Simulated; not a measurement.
# ZrIn2S2: from a guess to a relaxed structure, part 2 of 4

Where does this trial cell of ZrIn2S2 go when cell and atoms are let free?

DFT PBE, scalar-relativistic, plane waves, PAW. The steps go on from the part before.

### 3 A loose first relaxation

input.yaml

```yaml
crystal:
  lattice:
    - [4.04742845, 0.0, 0.0]
    - [-2.02371423, 3.50517586, 0.0]
    - [0.0, 0.0, 17.21179152]
  atoms:
    - { symbol: Zr, position: [0.0, 0.0, 0.5] }
    - { symbol: Zr, position: [0.0, 0.0, 0.0] }
    - { symbol: In, position: [0.33333333, 0.66666667, 0.39252999] }
    - { symbol: In, position: [0.66666667, 0.33333333, 0.89252999] }
    - { symbol: In, position: [0.33333333, 0.66666667, 0.10747001] }
    - { symbol: In, position: [0.66666667, 0.33333333, 0.60747001] }
    - { symbol: S, position: [0.66666667, 0.33333333, 0.32729] }
    - { symbol: S, position: [0.33333333, 0.66666667, 0.82729] }
    - { symbol: S, position: [0.66666667, 0.33333333, 0.17271] }
    - { symbol: S, position: [0.33333333, 0.66666667, 0.67271] }
basis:
  ecutwfc: 420
kpoints:
  mp_grid: { grid: [6, 6, 1] }
hamiltonian:
  xc: pbe
scf:
  occupations: { method: gaussian, width: 0.1 }
  lower_state_search: "off"
output:
  forces: true
  stress: true
  eigenvalues: true
relax:
  adjacent_minimum: "off"
  f_tol: 0.04
  max_steps: 70
  cell: { stress_tol: 0.4 }
```

On the command line:

```console
> dft run input.yaml --threads 1 --pin off --max-ram 2560MiB --backend cpu --events-out ev --progress --plain --runs-dir out
```

The log of the run:

```text
Warning: RAYON_NUM_THREADS=1 ignored (pool sized by the plan → 1); use --threads N
Engine: dft, aarch64-unknown-linux-gnu
Pseudopotentials: kind: paw
Pseudopotential: Zr, paw, valence charge 12, recommended cutoff 420 eV (normal), Zr.paw
Pseudopotential: In, paw, valence charge 13, recommended cutoff 420 eV (normal), In.paw
Pseudopotential: S, paw, valence charge 6, recommended cutoff 420 eV (normal), S.paw
Functional definition: PBE
  parameter kappa = 0.804
  parameter beta = 0.06672455060314922
  exchange = pbe_x(kappa = kappa, mu = beta*pi^2/3)
  correlation = pbe_c(beta = beta)
Crystal: 10 atoms, lattice volume = 244.183 Å³
Basis set: ecut = 420 eV, 4773 PW (Γ), exchange–correlation on 60×60×240 points (8 copies of the dense FFT grid, shifted against one another)
Bands: 60, of which v1, the nominal top of the filled ones, is band 50 counted from 1 (49 counted from 0)
Symmetry: 24 space group operations
Space group: P63/mmc (ITA 194), of the structure as read, at distance tolerance 6.3e-5 Å
k-points: 7 of 36
Non-local potential: Zr, projectors of the file, l = 0: 3, l = 1: 2, l = 2: 2, l = 3: 2
Non-local potential: In, projectors of the file, l = 0: 2, l = 1: 2, l = 2: 2, l = 3: 2
Non-local potential: S, projectors of the file, l = 0: 2, l = 1: 2, l = 2: 2
PAW form: soft (Blöchl's): semilocal exchange-correlation on the pseudo side does not see the compensation charge
PAW one-centre angular grid: Zr, 590 points (default); XC on 64 Gauss nodes
PAW one-centre angular grid: In, 590 points (default); XC on 64 Gauss nodes
PAW one-centre angular grid: S, 110 points (default); XC on 64 Gauss nodes
Initial density: superposition of atomic densities (neutral atoms: chi_scale 0, normalization atom), corrected by the library's trained network
Initial wavefunctions: pseudopotential atomic-orbital guess
Functional: x = pbe(κ = 0.804, μ = 0.2195149727645171), c = pbe(β = 0.06672455060314922)
SCF iter   1: F=—  HF=-34366.373351 eV  |F-HF|=—  |Δ(HF+E_count)|=         —  Δρ=5.83e-3  dr2=3.40e-1  ethr=1.77e-3  ⟨swp⟩=5.9  Hψ=1685  notcnv=0
preconditioner: auto → LDOS  [metal: Δε(μ)=0.048 eV  Ē_g=11.043 eV  σ=0.100 eV  W_gap=0.26  n_scr=66 (ndim 8)  ℏωp=21.8 eV  f_vac=0.049  D(μ)=12.95/eV (n_scr^D=94)  β→1.0]
SCF iter   2: F=—  HF=-34366.343917 eV  |F-HF|=—  |Δ(HF+E_count)|=   2.94e-2  Δρ=2.21e-3  dr2=3.52e-2  ethr=3.40e-4  ⟨swp⟩=1.0  Hψ=483  notcnv=0
SCF iter   3: F=—  HF=-34366.342664 eV  |F-HF|=—  |Δ(HF+E_count)|=   1.25e-3  Δρ=1.36e-3  dr2=9.58e-3  ethr=3.52e-5  ⟨swp⟩=3.0  Hψ=793  notcnv=0
SCF iter   4: F=—  HF=-34366.341307 eV  |F-HF|=—  |Δ(HF+E_count)|=   1.36e-3  Δρ=5.61e-4  dr2=1.46e-3  ethr=9.58e-6  ⟨swp⟩=2.0  Hψ=685  notcnv=0
SCF iter   5: F=—  HF=-34366.341188 eV  |F-HF|=—  |Δ(HF+E_count)|=   1.19e-4  Δρ=2.12e-4  dr2=1.54e-4  ethr=1.46e-6  ⟨swp⟩=2.0  Hψ=706  notcnv=0
SCF iter   6: F=—  HF=-34366.341168 eV  |F-HF|=—  |Δ(HF+E_count)|=   2.01e-5  Δρ=7.46e-5  dr2=2.34e-5  ethr=1.54e-7  ⟨swp⟩=2.0  Hψ=707  notcnv=0
SCF iter   7: F=—  HF=-34366.341162 eV  |F-HF|=—  |Δ(HF+E_count)|=   5.87e-6  Δρ=1.61e-5  dr2=5.34e-7  ethr=2.34e-8  ⟨swp⟩=3.0  Hψ=826  notcnv=0  defer=2
SCF iter   8: F=-34366.341162 eV  HF=-34366.341162 eV  |F-HF|=3.19e-9  |Δ(HF+E_count)|=   2.61e-7  Δρ=4.93e-6  dr2=5.67e-8  ethr=1.00e-10  ⟨swp⟩=9.4  Hψ=1729  notcnv=0
SCF 1 converged in 8 iterations: F = -34366.341162 eV  dr2 = 5.67e-8
relax step   1: F+E_penalty+E_count = -34366.34116206 eV  Δ(F+E_penalty+E_count) = +0.000e0 eV  max|allowed force component| = 4.360e-1 eV/Å  Δτ_max = 0.0000 Å  P = +3.562 GPa  Ω = 244.183 Å³  (8 SCF iters, dr2 threshold 1.00e-7 eV, accepted)
Crystal: 10 atoms, lattice volume = 253.586 Å³
Basis set: ecut = 420 eV, 4945 PW (Γ), exchange–correlation on 60×60×240 points (8 copies of the dense FFT grid, shifted against one another)
Initial density: handed on by an earlier stage of this run
Initial wavefunctions: those handed on with the density
iter 1 solved again at ethr=1.07e-3 eV; its pass at ethr=3.10e-3 eV (dr2=1.07e0 eV) is discarded
SCF iter   1: F=—  HF=-34367.123530 eV  |F-HF|=—  |Δ(HF+E_count)|=         —  Δρ=7.53e-3  dr2=1.08e0  ethr=1.07e-3  ⟨swp⟩=1.0  Hψ=2209  notcnv=0
preconditioner: auto → LDOS  [metal: Δε(μ)=0.025 eV  Ē_g=11.121 eV  σ=0.100 eV  W_gap=0.14  n_scr=66 (ndim 8)  ℏωp=21.4 eV  f_vac=0.050  D(μ)=8.59/eV (n_scr^D=68)  β→1.0]
SCF iter   2: F=—  HF=-34367.030966 eV  |F-HF|=—  |Δ(HF+E_count)|=   9.26e-2  Δρ=4.65e-3  dr2=1.16e-1  ethr=1.07e-3  ⟨swp⟩=3.0  Hψ=678  notcnv=0  defer=2
SCF iter   3: F=—  HF=-34367.018287 eV  |F-HF|=—  |Δ(HF+E_count)|=   1.27e-2  Δρ=2.08e-3  dr2=4.48e-2  ethr=1.16e-4  ⟨swp⟩=2.9  Hψ=757  notcnv=0  defer=4
SCF iter   4: F=—  HF=-34367.013867 eV  |F-HF|=—  |Δ(HF+E_count)|=   4.42e-3  Δρ=8.84e-4  dr2=8.32e-3  ethr=4.48e-5  ⟨swp⟩=2.0  Hψ=491  notcnv=0  defer=4
SCF iter   5: F=—  HF=-34367.013249 eV  |F-HF|=—  |Δ(HF+E_count)|=   6.17e-4  Δρ=3.32e-4  dr2=5.14e-4  ethr=8.32e-6  ⟨swp⟩=2.0  Hψ=448  notcnv=0  defer=4
SCF iter   6: F=—  HF=-34367.013336 eV  |F-HF|=—  |Δ(HF+E_count)|=   8.65e-5  Δρ=7.68e-5  dr2=2.17e-5  ethr=5.14e-7  ⟨swp⟩=2.4  Hψ=642  notcnv=0  defer=4
SCF iter   7: F=—  HF=-34367.013338 eV  |F-HF|=—  |Δ(HF+E_count)|=   1.66e-6  Δρ=2.28e-5  dr2=1.82e-6  ethr=2.17e-8  ⟨swp⟩=2.0  Hψ=705  notcnv=0  defer=4
SCF iter   8: F=-34367.013338 eV  HF=-34367.013338 eV  |F-HF|=2.20e-8  |Δ(HF+E_count)|=   8.86e-8  Δρ=4.60e-6  dr2=5.12e-8  ethr=1.00e-9  ⟨swp⟩=10.0  Hψ=1717  notcnv=0
SCF 2 converged in 8 iterations: F = -34367.013338 eV  dr2 = 5.12e-8
relax step   2: F+E_penalty+E_count = -34367.01333765 eV  Δ(F+E_penalty+E_count) = -6.722e-1 eV  max|allowed force component| = 2.409e-1 eV/Å  Δτ_max = 0.0480 Å  P = +0.099 GPa  Ω = 253.586 Å³  energy of the carried Pulay correction = -1.816e-3 eV  (8 SCF iters, dr2 threshold 1.00e-6 eV, accepted)
Crystal: 10 atoms, lattice volume = 251.779 Å³
Basis set: ecut = 420 eV, 4995 PW (Γ), exchange–correlation on 60×60×240 points (8 copies of the dense FFT grid, shifted against one another)
iter 1 solved again at ethr=4.85e-5 eV; its pass at ethr=3.10e-3 eV (dr2=4.85e-2 eV) is discarded
SCF iter   1: F=—  HF=-34367.690500 eV  |F-HF|=—  |Δ(HF+E_count)|=         —  Δρ=4.48e-3  dr2=4.85e-2  ethr=4.85e-5  ⟨swp⟩=1.1  Hψ=2243  notcnv=0
preconditioner: auto → LDOS  [metal: Δε(μ)=0.083 eV  Ē_g=10.951 eV  σ=0.100 eV  W_gap=0.42  n_scr=68 (ndim 8)  ℏωp=21.4 eV  f_vac=0.040  D(μ)=8.53/eV (n_scr^D=68)  β→1.0]
SCF iter   2: F=—  HF=-34367.688455 eV  |F-HF|=—  |Δ(HF+E_count)|=   2.04e-3  Δρ=2.17e-3  dr2=2.33e-2  ethr=4.85e-5  ⟨swp⟩=2.0  Hψ=581  notcnv=0
SCF iter   3: F=—  HF=-34367.683238 eV  |F-HF|=—  |Δ(HF+E_count)|=   5.22e-3  Δρ=5.53e-4  dr2=1.85e-3  ethr=2.33e-5  ⟨swp⟩=2.0  Hψ=558  notcnv=0
SCF iter   4: F=—  HF=-34367.682884 eV  |F-HF|=—  |Δ(HF+E_count)|=   3.54e-4  Δρ=1.31e-4  dr2=7.26e-5  ethr=1.85e-6  ⟨swp⟩=2.0  Hψ=559  notcnv=0
SCF iter   5: F=—  HF=-34367.683036 eV  |F-HF|=—  |Δ(HF+E_count)|=   1.52e-4  Δρ=4.93e-5  dr2=7.33e-6  ethr=7.26e-8  ⟨swp⟩=2.0  Hψ=542  notcnv=0
SCF iter   6: F=—  HF=-34367.683037 eV  |F-HF|=—  |Δ(HF+E_count)|=   7.40e-7  Δρ=2.10e-5  dr2=2.42e-6  ethr=1.00e-9  ⟨swp⟩=7.4  Hψ=1888  notcnv=0
SCF iter   7: F=-34367.683036 eV  HF=-34367.683036 eV  |F-HF|=3.63e-7  |Δ(HF+E_count)|=   2.41e-7  Δρ=6.96e-6  dr2=4.32e-7  ethr=1.00e-9  ⟨swp⟩=4.6  Hψ=1393  notcnv=0
SCF 3 converged in 7 iterations: F = -34367.683036 eV  dr2 = 4.32e-7
relax step   3: F+E_penalty+E_count = -34367.68303596 eV  Δ(F+E_penalty+E_count) = -6.697e-1 eV  max|allowed force component| = 4.173e-1 eV/Å  Δτ_max = 0.0706 Å  P = -0.935 GPa  Ω = 251.779 Å³  energy of the carried Pulay correction = -1.473e-3 eV  (7 SCF iters, dr2 threshold 1.00e-6 eV, accepted)
[... from here on, the SCF cycles and remarks between the steps are left out ...]
relax step   4: F+E_penalty+E_count = -34368.23450325 eV  Δ(F+E_penalty+E_count) = -5.515e-1 eV  max|allowed force component| = 2.331e-1 eV/Å  Δτ_max = 0.0772 Å  P = -0.955 GPa  Ω = 245.831 Å³  energy of the carried Pulay correction = -3.235e-4 eV  (7 SCF iters, dr2 threshold 1.00e-6 eV, accepted)
relax step   5: F+E_penalty+E_count = -34368.40442513 eV  Δ(F+E_penalty+E_count) = -1.699e-1 eV  max|allowed force component| = 3.989e-1 eV/Å  Δτ_max = 0.0357 Å  P = +0.607 GPa  Ω = 236.531 Å³  energy of the carried Pulay correction = +1.531e-3 eV  (8 SCF iters, dr2 threshold 1.00e-6 eV, accepted)
relax step   6: F+E_penalty+E_count = -34368.53515750 eV  Δ(F+E_penalty+E_count) = -1.307e-1 eV  max|allowed force component| = 3.425e-1 eV/Å  Δτ_max = 0.0852 Å  P = +0.190 GPa  Ω = 241.719 Å³  energy of the carried Pulay correction = +4.876e-4 eV  (9 SCF iters, dr2 threshold 1.00e-6 eV, accepted)
relax step   7: F+E_penalty+E_count = -34368.49727954 eV  Δ(F+E_penalty+E_count) = +3.788e-2 eV  max|allowed force component| = 5.963e-1 eV/Å  Δτ_max = 0.1705 Å  P = +1.035 GPa  Ω = 253.056 Å³  energy of the carried Pulay correction = -1.716e-3 eV  (8 SCF iters, dr2 threshold 1.00e-6 eV, rejected (line search))
relax step   8: F+E_penalty+E_count = -34368.59552154 eV  Δ(F+E_penalty+E_count) = -6.036e-2 eV  max|allowed force component| = 6.179e-2 eV/Å  Δτ_max = 0.0761 Å  P = -0.256 GPa  Ω = 249.046 Å³  energy of the carried Pulay correction = -9.480e-4 eV  (10 SCF iters, accepted)
relax step   9: F+E_penalty+E_count = -34368.59894905 eV  Δ(F+E_penalty+E_count) = -3.428e-3 eV  max|allowed force component| = 6.118e-3 eV/Å  Δτ_max = 0.0101 Å  P = +0.005 GPa  Ω = 248.795 Å³  energy of the carried Pulay correction = -8.997e-4 eV  (7 SCF iters, dr2 threshold 2.39e-7 eV, accepted)
relax step  10: F+E_penalty+E_count = -34368.69665884 eV  Δ(F+E_penalty+E_count) = -9.771e-2 eV  max|allowed force component| = 9.780e-3 eV/Å  Δτ_max = 0.0000 Å  P = +0.592 GPa  Ω = 248.795 Å³  stress off target by 1.73e0 GPa  SCF on the basis re-selected at this cell (its energy is not comparable with the rows above)  (7 SCF iters)
relax step  11: F+E_penalty+E_count = -34368.76074059 eV  Δ(F+E_penalty+E_count) = -6.408e-2 eV  max|allowed force component| = 7.405e-2 eV/Å  Δτ_max = 0.0530 Å  P = +0.047 GPa  Ω = 254.802 Å³  energy of the carried Pulay correction = -1.200e-3 eV  (8 SCF iters, dr2 threshold 1.00e-6 eV, accepted)
relax step  12: F+E_penalty+E_count = -34368.79980039 eV  Δ(F+E_penalty+E_count) = -3.906e-2 eV  max|allowed force component| = 9.402e-2 eV/Å  Δτ_max = 0.0891 Å  P = +0.606 GPa  Ω = 260.720 Å³  energy of the carried Pulay correction = -2.407e-3 eV  (8 SCF iters, dr2 threshold 1.00e-6 eV, accepted)
relax step  13: F+E_penalty+E_count = -34368.81060118 eV  Δ(F+E_penalty+E_count) = -1.080e-2 eV  max|allowed force component| = 2.426e-2 eV/Å  Δτ_max = 0.0496 Å  P = -0.034 GPa  Ω = 267.438 Å³  energy of the carried Pulay correction = -3.777e-3 eV  (7 SCF iters, dr2 threshold 1.00e-6 eV, accepted)
Basis set: ecut = 420 eV, 5167 PW (Γ), exchange–correlation on 50×50×320 points (8 copies of the dense FFT grid, shifted against one another)
iter 1 solved again at ethr=1.10e-7 eV; its pass at ethr=3.10e-3 eV (dr2=1.10e-4 eV) is discarded
SCF iter   1: F=—  HF=-34368.814900 eV  |F-HF|=—  |Δ(HF+E_count)|=         —  Δρ=1.04e-4  dr2=5.17e-6  ethr=1.10e-7  ⟨swp⟩=3.9  Hψ=2937  notcnv=0
preconditioner: auto → LDOS  [metal: Δε(μ)=0.036 eV  Ē_g=10.770 eV  σ=0.100 eV  W_gap=0.20  n_scr=70 (ndim 8)  ℏωp=20.8 eV  f_vac=0.107  D(μ)=7.56/eV (n_scr^D=58)  β→1.0]
SCF iter   2: F=—  HF=-34368.814911 eV  |F-HF|=—  |Δ(HF+E_count)|=   1.14e-5  Δρ=3.29e-5  dr2=2.03e-6  ethr=5.17e-9  ⟨swp⟩=2.0  Hψ=774  notcnv=0
SCF iter   3: F=—  HF=-34368.814910 eV  |F-HF|=—  |Δ(HF+E_count)|=   9.13e-7  Δρ=8.92e-6  dr2=2.30e-7  ethr=2.03e-9  ⟨swp⟩=2.0  Hψ=710  notcnv=0
SCF iter   4: F=—  HF=-34368.814910 eV  |F-HF|=—  |Δ(HF+E_count)|=   1.53e-8  Δρ=2.28e-6  dr2=3.43e-8  ethr=2.30e-10  ⟨swp⟩=2.0  Hψ=671  notcnv=0
SCF iter   5: F=—  HF=-34368.814910 eV  |F-HF|=—  |Δ(HF+E_count)|=  7.42e-10  Δρ=1.18e-6  dr2=8.21e-9  ethr=3.43e-11  ⟨swp⟩=3.0  Hψ=832  notcnv=0
SCF iter   6: F=-34368.814910 eV  HF=-34368.814910 eV  |F-HF|=1.09e-10  |Δ(HF+E_count)|=  8.15e-10  Δρ=3.24e-7  dr2=3.58e-10  ethr=6.40e-12  ⟨swp⟩=5.7  Hψ=1471  notcnv=0
SCF 14 converged in 6 iterations: F = -34368.814910 eV  dr2 = 3.58e-10
relax step  14: F+E_penalty+E_count = -34368.81491023 eV  Δ(F+E_penalty+E_count) = -4.309e-3 eV  max|allowed force component| = 2.493e-2 eV/Å  Δτ_max = 0.0000 Å  P = -0.033 GPa  Ω = 267.438 Å³  stress off target by 4.55e-2 GPa  SCF on the basis re-selected at this cell (its energy is not comparable with the rows above)  (6 SCF iters)
basis re-selected at this cell: Δ(F+E_penalty+E_count) = -4.309e-3 eV, ΔP = +0.001 GPa vs the last step (what re-selecting the basis moved, of the pressure what is left beyond the Pulay correction that the steps carried, after the strain that the cell walked since its last selection, with what the two solves' SCF thresholds leave and, on support functions, any second-order correction that the steps lacked; it is no measure of the basis error at this ecutwfc). The dense FFT grid was sized anew with the basis: this SCF ran on 25×25×160 points, the steps before it on 25×25×144, so part of this shift can come from that change (see relax.cell in the input reference). This SCF's stress stands 4.55e-2 GPa from its target on what of the cell is left free (relax.cell.stress_tol is 4.00e-1 GPa) and its largest allowed force component is 2.49e-2 eV/Å (relax.f_tol is 4.00e-2 eV/Å): within both
SCF converged after 6 iterations
Free energy (F): -34368.814910 eV
Harris-Foulkes:  -34368.814910 eV  (|F-HF|=1.09e-10)
Internal energy: -34368.777132 eV  (E = F + TS)
E sigma→0 (E₀):  -34368.796021 eV
Entropy (-TS):   -0.037779 eV (-3.778 meV/atom)
Fermi energy:    7.184179 eV
--- Per-component energies (eV) ---
  E_band       = -573.462923
  E_kinetic    = 2056.456769
  E_local      = -9957.417989  (includes V_loc(G=0)·N_el)
  E_nonlocal   = 1745.314685
  E_hartree    = 4050.832008
  E_xc         = -1568.041812
  E_vxc        = -1122.414180  (∫ρ·V_xc dr)
  E_paw        = -24930.779425  (= ΣΔE_a)
  E_vpaw       = -1397.066759  (= ΣTr[D̂ρ^β])
  E_aug_tail   = 0.000160  (compensation charges beyond the density's cutoff)
  E_ewald      = -5765.141528
  E_smearing   = -0.037779  (= −TS)
  E_closure    = -0.000000  (closes the sum)
  Σ components = -34368.814910   (vs F -34368.814910, Δ=0.00e0)
--- Forces (eV/Å), atoms counted from 1 ---
  atom   1  Zr    -0.00000000    -0.00000000     0.00000000
  atom   2  Zr     0.00000000    -0.00000000    -0.00000000
  atom   3  In     0.00000000     0.00000000    -0.01139289
  atom   4  In    -0.00000000    -0.00000000    -0.01139289
  atom   5  In     0.00000000     0.00000000     0.01139289
  atom   6  In    -0.00000000    -0.00000000     0.01139289
  atom   7  S      0.00000000     0.00000000     0.02492574
  atom   8  S     -0.00000000     0.00000000     0.02492574
  atom   9  S      0.00000000     0.00000000    -0.02492574
  atom  10  S      0.00000000     0.00000000    -0.02492574
  max |Σ_I F_I| component: 3.47e-17 eV/Å
--- Stress (GPa, compression-positive) ---
       -0.045451      -0.000000      -0.000000
       -0.000000      -0.045451      -0.000000
       -0.000000      -0.000000      -0.009577
  P = ⅓ Tr σ = -0.0335 GPa (-0.335 kbar)
--- Band table (eV; the first three rows and the last of 7) ---
  k-point 0: bands = ["-42.4373", "-42.4373", "-20.5744", "-20.5744", "-20.2328", "-20.2328", "-20.2328", "-20.2328", "-7.0873", "-7.0873", "-7.0873", "-7.0873", "-7.0837", "-7.0837", "-7.0837", "-7.0837", "-7.0061", "-7.0057", "-7.0030", "-7.0026", "-6.9050", "-6.9050", "-6.9050", "-6.9050", "-6.9023", "-6.9023", "-6.9023", "-6.9023", "-6.0109", "-5.9977", "-5.9678", "-5.9542", "0.6826", "0.7672", "1.5372", "1.7037", "4.3090", "4.6135", "6.0576", "6.4907", "6.4907", "6.5137", "6.5137", "6.5222", "6.5222", "6.5455", "6.5462", "6.5462", "6.6439", "6.8318", "7.9314", "7.9314", "7.9328", "7.9328", "8.9327", "8.9327", "8.9329", "8.9329", "10.4431", "10.7066"]
  k-point 1: bands = ["-42.4330", "-42.4330", "-20.5671", "-20.5671", "-20.2838", "-20.2838", "-20.2451", "-20.2451", "-7.2350", "-7.2334", "-7.2324", "-7.2308", "-7.0522", "-7.0521", "-7.0484", "-7.0484", "-6.9648", "-6.9646", "-6.9623", "-6.9620", "-6.9289", "-6.9287", "-6.9282", "-6.9279", "-6.9034", "-6.9034", "-6.9018", "-6.9018", "-5.6232", "-5.6085", "-5.5821", "-5.5670", "1.0343", "1.1211", "1.7052", "1.8503", "4.5970", "4.7662", "5.1648", "5.1846", "5.2887", "5.4228", "6.0730", "6.1775", "6.1982", "6.2101", "6.2314", "6.4766", "6.8490", "7.0297", "7.5245", "7.5621", "8.3574", "8.3588", "8.7800", "8.7834", "8.7851", "8.8516", "10.9413", "11.0865"]
  k-point 2: bands = ["-42.4244", "-42.4244", "-20.5525", "-20.5525", "-20.3844", "-20.3844", "-20.2696", "-20.2696", "-7.4262", "-7.4231", "-7.4212", "-7.4181", "-7.0054", "-7.0054", "-7.0021", "-7.0019", "-7.0003", "-7.0003", "-6.9993", "-6.9990", "-6.8758", "-6.8757", "-6.8752", "-6.8752", "-6.8677", "-6.8676", "-6.8655", "-6.8654", "-4.8195", "-4.8070", "-4.7771", "-4.7643", "1.5721", "1.6257", "1.8094", "1.8709", "3.5646", "3.6901", "3.7435", "3.9101", "5.1757", "5.4021", "5.6174", "5.6500", "5.6620", "5.6961", "5.8834", "6.1605", "6.7123", "6.7943", "7.4078", "7.5038", "8.4911", "8.4966", "8.5001", "8.6412", "9.4975", "9.4986", "10.1131", "10.2985"]
  k-point 6: bands = ["-42.4180", "-42.4180", "-20.5415", "-20.5415", "-20.3740", "-20.3740", "-20.3740", "-20.3740", "-7.4763", "-7.4763", "-7.4733", "-7.4733", "-7.0518", "-7.0517", "-7.0363", "-7.0363", "-6.9304", "-6.9304", "-6.9299", "-6.9299", "-6.9263", "-6.9263", "-6.9262", "-6.9262", "-6.8425", "-6.8425", "-6.8424", "-6.8424", "-4.0755", "-4.0755", "-4.0298", "-4.0298", "1.7257", "1.7257", "1.7486", "1.7486", "3.2852", "3.3230", "3.4401", "3.4842", "4.4758", "4.4758", "4.7685", "4.7685", "5.4074", "5.4074", "5.4409", "5.4409", "7.1616", "7.1806", "7.1806", "7.2166", "7.2909", "7.2909", "9.1454", "9.2798", "9.8233", "9.8233", "9.9299", "9.9299"]
--- Relaxed structure (12 steps of the walk, 11 accepted, 2 SCFs on fresh bases) ---
  F+E_penalty+E_count = -34368.81491023 eV   max|allowed force component| = 2.493e-2 eV/Å   (the final SCF, on the basis selected at the relaxed cell)
  cell:  # Å, volume = 267.4379 Å³
    - [3.637304716014636, 2.5942383699542833e-9, 3.221774134727189e-34]
    - [-1.8186523602539946, 3.1499982840764993, -1.9709049075711756e-34]
    - [1.3700675726179141e-33, -1.7678291259585986e-34, 23.34172512013783]
  atoms:
    - { symbol: Zr, position: [4.914834217632874e-34, 3.9926929444792e-34, 0.5] }
    - { symbol: Zr, position: [2.1496056645158007e-34, -5.860833703614512e-35, -2.0157384243947775e-19] }
    - { symbol: In, position: [0.33333333333333337, 0.6666666666666665, 0.3948554770562102] }
    - { symbol: In, position: [0.6666666666666667, 0.3333333333333332, 0.8948554770562105] }
    - { symbol: In, position: [0.33333333333333337, 0.6666666666666665, 0.10514452294378976] }
    - { symbol: In, position: [0.6666666666666667, 0.3333333333333332, 0.6051445229437896] }
    - { symbol: S, position: [0.6666666666666667, 0.3333333333333332, 0.3350928202283628] }
    - { symbol: S, position: [0.33333333333333337, 0.6666666666666665, 0.8350928202283626] }
    - { symbol: S, position: [0.6666666666666667, 0.3333333333333332, 0.1649071797716372] }
    - { symbol: S, position: [0.33333333333333337, 0.6666666666666665, 0.6649071797716374] }
```

It took 1.8 min on 1 thread of Arm Neoverse V2, shared host; peak memory 0.54 GiB.

The steps of the relaxation:

| step | E - E(step 1) (eV/cell) | largest force component (eV/Å) | pressure (GPa) | volume (Å³) |
| --- | --- | --- | --- | --- |
| 1 | 0.0000 | 0.4360 | 3.56 | 244.18 |
| 2 | -0.6722 | 0.2409 | 0.10 | 253.59 |
| 3 | -1.3419 | 0.4173 | -0.93 | 251.78 |
| 4 | -1.8933 | 0.2331 | -0.95 | 245.83 |
| 5 | -2.0633 | 0.3989 | 0.61 | 236.53 |
| 6 | -2.1940 | 0.3425 | 0.19 | 241.72 |
| 7 | -2.1561 | 0.5963 | 1.03 | 253.06 |
| 8 | -2.2544 | 0.0618 | -0.26 | 249.05 |
| 9 | -2.2578 | 0.0061 | 0.01 | 248.80 |
| 10 | -2.3555 | 0.0098 | 0.59 | 248.80 |
| 11 | -2.4196 | 0.0740 | 0.05 | 254.80 |
| 12 | -2.4586 | 0.0940 | 0.61 | 260.72 |
| 13 | -2.4694 | 0.0243 | -0.03 | 267.44 |
| 14 | -2.4737 | 0.0249 | -0.03 | 267.44 |

Step 1 is the start. Steps 10, 14 each repeat the geometry before them on a plane-wave basis chosen anew, so the energy can jump there without any move. Step 7 was tried and not accepted.

|  | before | after | change |
| --- | --- | --- | --- |
| a (Å) | 4.047 | 3.637 | -10.1 % |
| b (Å) | 4.047 | 3.637 | -10.1 % |
| c (Å) | 17.212 | 23.342 | +35.6 % |
| volume (Å³/atom) | 24.42 | 26.74 | +9.5 % |
| shortest distance (Å) | 2.593 | 2.521 | -2.8 % |
| space group (0.01 Å) | P6_3/mmc | P6_3/mmc | same |

The end holds layers, chains or molecules that no bond joins, and this functional has no dispersion term, so the space between them comes out too large.

The run keeps the 24 symmetry operations of the start, so it could not have lowered the symmetry.

(Part 2 of 4 ends here.)
